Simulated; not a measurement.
# KOsC3: a trial structure relaxed, part 3 of 3

Aim: relax KOsC3 from this start, hexagonal perovskite (2H) type (P6_3/mmc, No. 194), and see where it ends.

DFT PBE, scalar-relativistic, plane waves, PAW. The steps go on from the part before.

### 4 The relaxation

File input.yaml:

```yaml
crystal:
  lattice:
    - [6.0661391805, 0.0, 0.0]
    - [-3.0330695902, 5.2534306332, 0.0]
    - [0.0, 0.0, 4.2842293676]
  atoms:
    - { symbol: K, position: [0.0, 0.0, 0.5] }
    - { symbol: K, position: [0.0, 0.0, 0.0] }
    - { symbol: Os, position: [0.3333333333, 0.6666666667, 0.75] }
    - { symbol: Os, position: [0.6666666667, 0.3333333333, 0.25] }
    - { symbol: C, position: [0.2508404835, 0.501680967, 0.25] }
    - { symbol: C, position: [0.7491595165, 0.2508404835, 0.75] }
    - { symbol: C, position: [0.7491595165, 0.498319033, 0.75] }
    - { symbol: C, position: [0.2508404835, 0.7491595165, 0.25] }
    - { symbol: C, position: [0.498319033, 0.7491595165, 0.25] }
    - { symbol: C, position: [0.501680967, 0.2508404835, 0.75] }
basis:
  ecutwfc: 420
kpoints:
  mp_grid: { grid: [6, 6, 10] }
hamiltonian:
  xc: pbe
scf:
  occupations: { method: gaussian, width: 0.1 }
output:
  forces: true
  stress: true
  eigenvalues: true
relax:
  adjacent_minimum: "off"
  f_tol: 0.01
  max_steps: 80
  cell: { stress_tol: 0.05 }
```

Run with:

```console
dft run input.yaml --threads 1 --pin off --max-ram 2560MiB --backend cpu --events-out ev --progress --plain --runs-dir out
```

Log:

```text
Warning: RAYON_NUM_THREADS=1 ignored (pool sized by the plan → 1); use --threads N
Engine: dft, aarch64-unknown-linux-gnu
Pseudopotentials: kind: paw
Pseudopotential: K, paw, valence charge 9, recommended cutoff 420 eV (normal), K.paw
Pseudopotential: Os, paw, valence charge 16, recommended cutoff 420 eV (normal), Os.paw
Pseudopotential: C, paw, valence charge 4, recommended cutoff 420 eV (normal), C.paw
Functional definition: PBE
  parameter kappa = 0.804
  parameter beta = 0.06672455060314922
  exchange = pbe_x(kappa = kappa, mu = beta*pi^2/3)
  correlation = pbe_c(beta = beta)
Crystal: 10 atoms, lattice volume = 136.530 Å³
Basis set: ecut = 420 eV, 2697 PW (Γ), exchange–correlation on 90×90×60 points (8 copies of the dense FFT grid, shifted against one another)
Bands: 47, of which v1, the nominal top of the filled ones, is band 37 counted from 1 (36 counted from 0)
Symmetry: 24 space group operations
Space group: P63/mmc (ITA 194), of the structure as read, at distance tolerance 5.1e-5 Å
k-points: 42 of 360
Non-local potential: K, projectors of the file, l = 0: 3, l = 1: 2, l = 2: 2
Non-local potential: Os, projectors of the file, l = 0: 3, l = 1: 2, l = 2: 2, l = 3: 1
Non-local potential: C, projectors of the file, l = 0: 2, l = 1: 2, l = 2: 1
PAW form: soft (Blöchl's): semilocal exchange-correlation on the pseudo side does not see the compensation charge
PAW one-centre angular grid: K, 110 points (default); XC on 64 Gauss nodes
PAW one-centre angular grid: Os, 590 points (default); XC on 64 Gauss nodes
PAW one-centre angular grid: C, 110 points (default); XC on 64 Gauss nodes
Initial density: superposition of atomic densities (neutral atoms: chi_scale 0, normalization atom), corrected by the library's trained network
Initial wavefunctions: pseudopotential atomic-orbital guess
Functional: x = pbe(κ = 0.804, μ = 0.2195149727645171), c = pbe(β = 0.06672455060314922)
SCF iter   1: F=—  HF=-27327.638107 eV  |F-HF|=—  |Δ(HF+E_count)|=         —  Δρ=3.41e-2  dr2=2.08e0  ethr=1.77e-3  ⟨swp⟩=8.2  Hψ=8587  notcnv=0  defer=21
preconditioner: auto → Kerker (q_TF=auto, 2.464 Å⁻¹)  [metal: Δε(μ)=0.018 eV  Ē_g=9.964 eV  σ=0.100 eV  W_gap=0.10  n_scr=32 (ndim 8)  ℏωp=23.4 eV  f_vac=0.000  D(μ)=10.84/eV (n_scr^D=136)]
SCF iter   2: F=—  HF=-27327.444432 eV  |F-HF|=—  |Δ(HF+E_count)|=   1.94e-1  Δρ=1.64e-2  dr2=6.13e-1  ethr=1.77e-3  ⟨swp⟩=1.9  Hψ=2385  notcnv=0  defer=33
SCF iter   3: F=—  HF=-27327.399584 eV  |F-HF|=—  |Δ(HF+E_count)|=   4.48e-2  Δρ=2.94e-3  dr2=2.33e-2  ethr=8.29e-4  ⟨swp⟩=2.0  Hψ=2266  notcnv=0  defer=126
SCF iter   4: F=—  HF=-27327.400491 eV  |F-HF|=—  |Δ(HF+E_count)|=   9.07e-4  Δρ=1.12e-3  dr2=5.93e-3  ethr=3.15e-5  ⟨swp⟩=1.7  Hψ=2402  notcnv=0  defer=127
SCF iter   5: F=—  HF=-27327.399491 eV  |F-HF|=—  |Δ(HF+E_count)|=   1.00e-3  Δρ=4.32e-4  dr2=1.01e-3  ethr=8.01e-6  ⟨swp⟩=2.1  Hψ=2411  notcnv=0  defer=127
SCF iter   6: F=—  HF=-27327.399115 eV  |F-HF|=—  |Δ(HF+E_count)|=   3.75e-4  Δρ=1.61e-4  dr2=5.40e-5  ethr=1.36e-6  ⟨swp⟩=2.0  Hψ=2756  notcnv=0  defer=127
SCF iter   7: F=—  HF=-27327.399850 eV  |F-HF|=—  |Δ(HF+E_count)|=   7.35e-4  Δρ=3.26e-5  dr2=1.46e-6  ethr=7.30e-8  ⟨swp⟩=2.0  Hψ=3161  notcnv=0  defer=127
SCF iter   8: F=-27327.399851 eV  HF=-27327.399851 eV  |F-HF|=3.05e-8  |Δ(HF+E_count)|=   8.61e-7  Δρ=7.09e-6  dr2=7.16e-8  ethr=1.35e-10  ⟨swp⟩=10.2  Hψ=9902  notcnv=0
SCF 1 converged in 8 iterations: F = -27327.399851 eV  dr2 = 7.16e-8
relax step   1: F+E_penalty+E_count = -27327.39985135 eV  Δ(F+E_penalty+E_count) = +0.000e0 eV  max|allowed force component| = 2.099e-1 eV/Å  Δτ_max = 0.0000 Å  P = +0.405 GPa  Ω = 136.530 Å³  (8 SCF iters, dr2 threshold 1.00e-7 eV, accepted)
Crystal: 10 atoms, lattice volume = 133.063 Å³
Basis set: ecut = 420 eV, 2595 PW (Γ), exchange–correlation on 90×90×60 points (8 copies of the dense FFT grid, shifted against one another)
Initial density: handed on by an earlier stage of this run
Initial wavefunctions: those handed on with the density
iter 1 solved again at ethr=6.14e-5 eV; its pass at ethr=3.10e-3 eV (dr2=4.54e-2 eV) is discarded
SCF iter   1: F=—  HF=-27327.426265 eV  |F-HF|=—  |Δ(HF+E_count)|=         —  Δρ=3.90e-3  dr2=4.55e-2  ethr=6.14e-5  ⟨swp⟩=1.6  Hψ=10297  notcnv=0
preconditioner: auto → Kerker (q_TF=auto, 2.474 Å⁻¹)  [metal: Δε(μ)=0.004 eV  Ē_g=9.883 eV  σ=0.100 eV  W_gap=0.02  n_scr=32 (ndim 8)  ℏωp=23.7 eV  f_vac=0.000  D(μ)=9.95/eV (n_scr^D=124)]
SCF iter   2: F=—  HF=-27327.420072 eV  |F-HF|=—  |Δ(HF+E_count)|=   6.19e-3  Δρ=2.03e-3  dr2=1.78e-2  ethr=6.14e-5  ⟨swp⟩=1.0  Hψ=1974  notcnv=0
SCF iter   3: F=—  HF=-27327.415622 eV  |F-HF|=—  |Δ(HF+E_count)|=   4.45e-3  Δρ=5.82e-4  dr2=2.14e-3  ethr=2.40e-5  ⟨swp⟩=2.0  Hψ=2346  notcnv=0
SCF iter   4: F=—  HF=-27327.414793 eV  |F-HF|=—  |Δ(HF+E_count)|=   8.29e-4  Δρ=2.31e-4  dr2=1.22e-4  ethr=2.90e-6  ⟨swp⟩=2.0  Hψ=2507  notcnv=0
SCF iter   5: F=—  HF=-27327.415507 eV  |F-HF|=—  |Δ(HF+E_count)|=   7.15e-4  Δρ=6.77e-5  dr2=5.88e-6  ethr=1.65e-7  ⟨swp⟩=2.0  Hψ=3173  notcnv=0
SCF iter   6: F=-27327.415508 eV  HF=-27327.415508 eV  |F-HF|=9.17e-8  |Δ(HF+E_count)|=   5.24e-7  Δρ=1.55e-5  dr2=2.15e-7  ethr=1.35e-9  ⟨swp⟩=8.5  Hψ=8356  notcnv=0
SCF 2 converged in 6 iterations: F = -27327.415508 eV  dr2 = 2.15e-7
relax step   2: F+E_penalty+E_count = -27327.41550808 eV  Δ(F+E_penalty+E_count) = -1.566e-2 eV  max|allowed force component| = 1.347e-1 eV/Å  Δτ_max = 0.0135 Å  P = +1.249 GPa  Ω = 133.063 Å³  energy of the carried Pulay correction = +4.963e-3 eV  (6 SCF iters, dr2 threshold 1.00e-6 eV, accepted)
Crystal: 10 atoms, lattice volume = 134.692 Å³
Basis set: ecut = 420 eV, 2661 PW (Γ), exchange–correlation on 90×90×60 points (8 copies of the dense FFT grid, shifted against one another)
iter 1 solved again at ethr=5.12e-5 eV; its pass at ethr=3.10e-3 eV (dr2=3.79e-2 eV) is discarded
SCF iter   1: F=—  HF=-27327.422341 eV  |F-HF|=—  |Δ(HF+E_count)|=         —  Δρ=3.74e-3  dr2=3.99e-2  ethr=5.12e-5  ⟨swp⟩=1.1  Hψ=7390  notcnv=0
preconditioner: auto → Kerker (q_TF=auto, 2.469 Å⁻¹)  [metal: Δε(μ)=0.010 eV  Ē_g=9.770 eV  σ=0.100 eV  W_gap=0.05  n_scr=32 (ndim 8)  ℏωp=23.5 eV  f_vac=0.000  D(μ)=10.49/eV (n_scr^D=124)]
SCF iter   2: F=—  HF=-27327.419139 eV  |F-HF|=—  |Δ(HF+E_count)|=   3.20e-3  Δρ=2.00e-3  dr2=1.27e-2  ethr=5.12e-5  ⟨swp⟩=1.0  Hψ=1974  notcnv=0
SCF iter   3: F=—  HF=-27327.417423 eV  |F-HF|=—  |Δ(HF+E_count)|=   1.72e-3  Δρ=3.05e-4  dr2=3.89e-4  ethr=1.71e-5  ⟨swp⟩=1.2  Hψ=1983  notcnv=0
SCF iter   4: F=—  HF=-27327.418067 eV  |F-HF|=—  |Δ(HF+E_count)|=   6.43e-4  Δρ=1.35e-4  dr2=6.38e-5  ethr=5.26e-7  ⟨swp⟩=2.5  Hψ=3128  notcnv=0
SCF iter   5: F=—  HF=-27327.418047 eV  |F-HF|=—  |Δ(HF+E_count)|=   2.02e-5  Δρ=5.70e-5  dr2=9.09e-6  ethr=8.62e-8  ⟨swp⟩=2.0  Hψ=2485  notcnv=0
SCF iter   6: F=-27327.418044 eV  HF=-27327.418044 eV  |F-HF|=8.55e-8  |Δ(HF+E_count)|=   2.56e-6  Δρ=1.21e-5  dr2=1.90e-7  ethr=1.35e-9  ⟨swp⟩=5.0  Hψ=8814  notcnv=0
SCF 3 converged in 6 iterations: F = -27327.418044 eV  dr2 = 1.90e-7
relax step   3: F+E_penalty+E_count = -27327.41804397 eV  Δ(F+E_penalty+E_count) = -2.536e-3 eV  max|allowed force component| = 5.420e-3 eV/Å  Δτ_max = 0.0013 Å  P = -0.251 GPa  Ω = 134.692 Å³  energy of the carried Pulay correction = +2.615e-3 eV  (6 SCF iters, dr2 threshold 1.00e-6 eV, accepted)
[... 11 lines left out ...]
relax step   4: F+E_penalty+E_count = -27327.41891502 eV  Δ(F+E_penalty+E_count) = -8.711e-4 eV  max|allowed force component| = 2.135e-2 eV/Å  Δτ_max = 0.0003 Å  P = +0.028 GPa  Ω = 134.394 Å³  energy of the carried Pulay correction = +3.042e-3 eV  (6 SCF iters, dr2 threshold 8.14e-7 eV, accepted)
[... 11 lines left out ...]
relax step   5: F+E_penalty+E_count = -27327.41895164 eV  Δ(F+E_penalty+E_count) = -3.661e-5 eV  max|allowed force component| = 1.263e-2 eV/Å  Δτ_max = 0.0006 Å  P = -0.026 GPa  Ω = 134.387 Å³  energy of the carried Pulay correction = +3.052e-3 eV  (6 SCF iters, dr2 threshold 2.85e-8 eV, accepted)
[... 11 lines left out ...]
relax step   6: F+E_penalty+E_count = -27327.41895927 eV  Δ(F+E_penalty+E_count) = -7.633e-6 eV  max|allowed force component| = 1.694e-5 eV/Å  Δτ_max = 0.0002 Å  P = -0.000 GPa  Ω = 134.388 Å³  energy of the carried Pulay correction = +3.050e-3 eV  (6 SCF iters, dr2 threshold 9.98e-9 eV, accepted)
Initial wavefunctions: pseudopotential atomic-orbital guess (no wavefunctions were taken with the density)
iter 1 solved again at ethr=7.75e-7 eV; its pass at ethr=3.10e-3 eV (dr2=5.74e-4 eV) is discarded
SCF iter   1: F=—  HF=-27327.415471 eV  |F-HF|=—  |Δ(HF+E_count)|=         —  Δρ=7.88e-5  dr2=1.24e-6  ethr=7.75e-7  ⟨swp⟩=3.1  Hψ=12930  notcnv=0
eigensolver tolerance schedule: the retry pair's looser diagonalisation over-reported the residual by 462.77 of it (diagonalisation noise at 0.13 of the residual, at the tolerance the schedule requests for it); recorded, not acted on — ethr = c·dr2/N_el stays at c = 1.0e-1
SCF iter   2: F=—  HF=-27327.416216 eV  |F-HF|=—  |Δ(HF+E_count)|=   7.45e-4  Δρ=4.19e-5  dr2=3.11e-7  ethr=1.67e-9  ⟨swp⟩=2.5  Hψ=3374  notcnv=0
SCF iter   3: F=—  HF=-27327.416218 eV  |F-HF|=—  |Δ(HF+E_count)|=   1.64e-6  Δρ=5.27e-6  dr2=6.95e-9  ethr=4.20e-10  ⟨swp⟩=2.0  Hψ=3092  notcnv=0
SCF iter   4: F=—  HF=-27327.416218 eV  |F-HF|=—  |Δ(HF+E_count)|=   1.71e-8  Δρ=1.71e-6  dr2=1.37e-9  ethr=9.39e-12  ⟨swp⟩=2.0  Hψ=2948  notcnv=0
iter 5 did not close the SCF: its close was put off for the readings that it lacked (scf_convergence_deferred on its scf_iter line)
SCF iter   5: F=-27327.416218 eV  HF=-27327.416218 eV  |F-HF|=1.46e-11  |Δ(HF+E_count)|=   1.34e-9  Δρ=2.76e-7  dr2=7.77e-11  ethr=1.84e-12  ⟨swp⟩=2.0  Hψ=3019  notcnv=0
SCF iter   6: F=-27327.416218 eV  HF=-27327.416218 eV  |F-HF|=3.64e-12  |Δ(HF+E_count)|=  7.28e-12  Δρ=5.64e-8  dr2=1.30e-11  ethr=1.00e-12  ⟨swp⟩=4.2  Hψ=7220  notcnv=0
SCF 7 converged in 6 iterations: F = -27327.416218 eV  dr2 = 1.30e-11
relax step   7: F+E_penalty+E_count = -27327.41621763 eV  Δ(F+E_penalty+E_count) = +2.742e-3 eV  max|allowed force component| = 1.436e-3 eV/Å  Δτ_max = 0.0000 Å  P = -0.032 GPa  Ω = 134.388 Å³  stress off target by 4.29e-2 GPa  SCF on the basis re-selected at this cell (its energy is not comparable with the rows above)  (6 SCF iters)
basis re-selected at this cell: Δ(F+E_penalty+E_count) = +2.742e-3 eV, ΔP = -0.032 GPa vs the last step (what re-selecting the basis moved, of the pressure what is left beyond the Pulay correction that the steps carried, after the strain that the cell walked since its last selection, with what the two solves' SCF thresholds leave and, on support functions, any second-order correction that the steps lacked; it is no measure of the basis error at this ecutwfc). This SCF's stress stands 4.29e-2 GPa from its target on what of the cell is left free (relax.cell.stress_tol is 5.00e-2 GPa) and its largest allowed force component is 1.44e-3 eV/Å (relax.f_tol is 1.00e-2 eV/Å): within both
SCF converged after 6 iterations
Free energy (F): -27327.416218 eV
Harris-Foulkes:  -27327.416218 eV  (|F-HF|=3.64e-12)
Internal energy: -27327.364820 eV  (E = F + TS)
E sigma→0 (E₀):  -27327.390519 eV
Entropy (-TS):   -0.051398 eV (-5.140 meV/atom)
Fermi energy:    9.919156 eV
--- Per-component energies (eV) ---
  E_band       = -639.038104
  E_kinetic    = 2157.133549
  E_local      = -4546.333060  (includes V_loc(G=0)·N_el)
  E_nonlocal   = 184.257441
  E_hartree    = 1660.509938
  E_xc         = -1082.980508
  E_vxc        = -1242.805946  (∫ρ·V_xc dr)
  E_paw        = -20179.025864  (= ΣΔE_a)
  E_vpaw       = -512.309762  (= ΣTr[D̂ρ^β])
  E_aug_tail   = -0.000157  (compensation charges beyond the density's cutoff)
  E_ewald      = -5520.926160
  E_smearing   = -0.051398  (= −TS)
  E_closure    = -0.000000  (closes the sum)
  Σ components = -27327.416218   (vs F -27327.416218, Δ=0.00e0)
--- Forces (eV/Å), atoms counted from 1 ---
  atom   1  K      0.00000000     0.00000000    -0.00000000
  atom   2  K      0.00000000    -0.00000000     0.00000000
  atom   3  Os    -0.00000000     0.00000000     0.00000000
  atom   4  Os     0.00000000    -0.00000000    -0.00000000
  atom   5  C      0.00000000     0.00143569    -0.00000000
  atom   6  C     -0.00124334     0.00071785     0.00000000
  atom   7  C     -0.00000000    -0.00143569     0.00000000
  atom   8  C      0.00124334    -0.00071785    -0.00000000
  atom   9  C     -0.00124334    -0.00071785     0.00000000
  atom  10  C      0.00124334     0.00071785    -0.00000000
  max |Σ_I F_I| component: 2.75e-17 eV/Å
--- Stress (GPa, compression-positive) ---
       -0.042870      -0.000000      -0.000000
       -0.000000      -0.042870      -0.000000
       -0.000000      -0.000000      -0.010894
  P = ⅓ Tr σ = -0.0322 GPa (-0.322 kbar)
--- Band table (eV; the first three rows and the last of 42) ---
  k-point 0: bands = ["-75.9023", "-75.9021", "-35.5839", "-35.5811", "-35.1972", "-35.1972", "-35.1934", "-35.1934", "-21.4482", "-18.5594", "-8.0999", "-8.0714", "-7.8299", "-4.4102", "-4.4102", "-2.3261", "-2.3261", "1.2024", "1.8980", "1.8980", "2.8792", "2.8792", "4.3022", "4.4765", "5.3451", "6.7223", "6.7223", "7.2843", "7.2843", "7.6396", "7.6396", "7.6883", "8.3426", "8.3426", "9.7080", "9.7080", "9.7085", "10.0297", "10.4928", "10.4928", "11.9609", "14.0370", "14.1094", "14.1094", "15.3258", "15.3258", "15.7078"]
  k-point 1: bands = ["-75.9023", "-75.9021", "-35.5844", "-35.5817", "-35.1971", "-35.1971", "-35.1935", "-35.1935", "-21.3969", "-18.6647", "-8.0506", "-7.9150", "-7.7338", "-4.3691", "-4.3691", "-2.3913", "-2.3913", "0.8915", "1.8782", "1.8782", "2.7807", "2.7807", "4.1678", "4.2633", "5.0713", "6.8828", "6.8828", "7.4182", "7.4182", "7.6121", "7.7376", "7.7376", "8.3924", "8.3924", "9.6590", "9.6590", "9.6898", "10.2084", "10.4327", "10.4327", "12.4535", "14.1004", "14.1004", "14.3482", "15.1795", "15.1795", "15.1797"]
  k-point 2: bands = ["-75.9022", "-75.9022", "-35.5858", "-35.5835", "-35.1968", "-35.1968", "-35.1937", "-35.1937", "-21.2445", "-18.9525", "-7.9154", "-7.7341", "-7.2025", "-4.2475", "-4.2475", "-2.5747", "-2.5747", "0.0495", "1.8339", "1.8339", "2.5454", "2.5454", "3.4710", "3.8117", "4.8808", "7.2393", "7.2393", "7.3691", "7.7804", "7.7804", "8.0840", "8.0840", "8.5487", "8.5487", "9.5221", "9.5221", "9.6743", "10.2675", "10.2675", "10.4429", "13.7227", "13.7969", "13.7969", "14.1282", "14.1282", "15.1955", "15.1955"]
  k-point 41: bands = ["-75.9022", "-75.9022", "-35.5888", "-35.5888", "-35.1952", "-35.1952", "-35.1951", "-35.1951", "-20.2591", "-20.2591", "-7.4694", "-7.4694", "-3.8468", "-3.8468", "-3.5153", "-3.5153", "-3.4558", "-3.4558", "1.6268", "1.6268", "1.8151", "1.8151", "2.5517", "2.5517", "6.4877", "6.4877", "7.6017", "7.6017", "8.1403", "8.1403", "8.8000", "8.8000", "9.5429", "9.5429", "9.9928", "9.9928", "10.2118", "10.2118", "10.4186", "10.4186", "11.1999", "11.1999", "11.4270", "11.4270", "16.2919", "16.2919", "17.2124"]
--- Relaxed structure (6 steps of the walk, 6 accepted, 1 SCFs on fresh bases) ---
  F+E_penalty+E_count = -27327.41621763 eV   max|allowed force component| = 1.436e-3 eV/Å   (the final SCF, on the basis selected at the relaxed cell)
  cell:  # Å, volume = 134.3885 Å³
    - [5.99537303162392, -2.8530646337089353e-11, 0.0]
    - [-2.997686515787252, 5.192145350564704, 0.0]
    - [0.0, 0.0, 4.317168425714898]
  atoms:
    - { symbol: K, position: [-1.348199240873597e-19, -1.132509370911756e-19, 0.5] }
    - { symbol: K, position: [-1.348199240873596e-19, -1.1325093709117558e-19, 1.1706755481950417e-38] }
    - { symbol: Os, position: [0.3333333333333333, 0.6666666666666667, 0.7500000000000001] }
    - { symbol: Os, position: [0.6666666666666667, 0.3333333333333333, 0.25] }
    - { symbol: C, position: [0.24961307927025214, 0.4992261585405043, 0.25] }
    - { symbol: C, position: [0.7503869207297479, 0.24961307927025217, 0.7500000000000001] }
    - { symbol: C, position: [0.7503869207297478, 0.5007738414594957, 0.7500000000000001] }
    - { symbol: C, position: [0.24961307927025222, 0.7503869207297478, 0.25] }
    - { symbol: C, position: [0.5007738414594958, 0.7503869207297479, 0.25] }
    - { symbol: C, position: [0.4992261585405044, 0.24961307927025214, 0.7500000000000001] }
```

Run time: 2.1 min. Hardware: 1 thread of Arm Neoverse V1, shared host; peak memory 0.52 GiB.

The steps of the relaxation:

```
step  E - E(step 1) (eV/cell)  largest force component (eV/Å)  pressure (GPa)  volume (Å³)
   1                   0.0000                          0.2099            0.41       136.53
   2                  -0.0157                          0.1347            1.25       133.06
   3                  -0.0182                          0.0054           -0.25       134.69
   4                  -0.0191                          0.0213            0.03       134.39
   5                  -0.0191                          0.0126           -0.03       134.39
   6                  -0.0191                          0.0000            0.00       134.39
   7                  -0.0164                          0.0014           -0.03       134.39
```

Step 1 is the start. Step 7 repeats the geometry before it on a plane-wave basis chosen anew for that cell, so its energy need not be comparable with the rows above.

|  | before | after | change |
| --- | --- | --- | --- |
| a (Å) | 6.066 | 5.995 | -1.2 % |
| b (Å) | 6.066 | 5.995 | -1.2 % |
| c (Å) | 4.284 | 4.317 | +0.8 % |
| volume (Å³/atom) | 13.65 | 13.44 | -1.6 % |
| shortest distance (Å) | 1.501 | 1.506 | +0.3 % |
| space group (0.01 Å) | P6_3/mmc | P6_3/mmc | same |

The run keeps the 24 symmetry operations of the start, so it could not have lowered the symmetry.

### 5 Results

The summary covers parts 1 to 3. Changes of volume or cell count from the first structure of part 1.

Formation energies count from the elements, computed with the same settings in runs not shown here.

```
                          quantity                                                                       value
                              cell  a = 5.995 Å, b = 5.995 Å, c = 4.317 Å, α = 90.00°, β = 90.00°, γ = 120.00°
                       space group                                                          P6_3/mmc (No. 194)
                            volume                                                               13.44 Å³/atom
                   gap on the mesh                                                                none (metal)
formation energy from the elements                                                              +2.294 eV/atom
```

**Reading.** The space group stayed P6_3/mmc, and from the first guess the volume went from 14.77 to 13.44 Å³/atom. The formation energy of +2.29 eV/atom is positive, so the elements lie lower than this structure; another structure of the compound can lie lower. The runs treat Os without spin-orbit coupling.
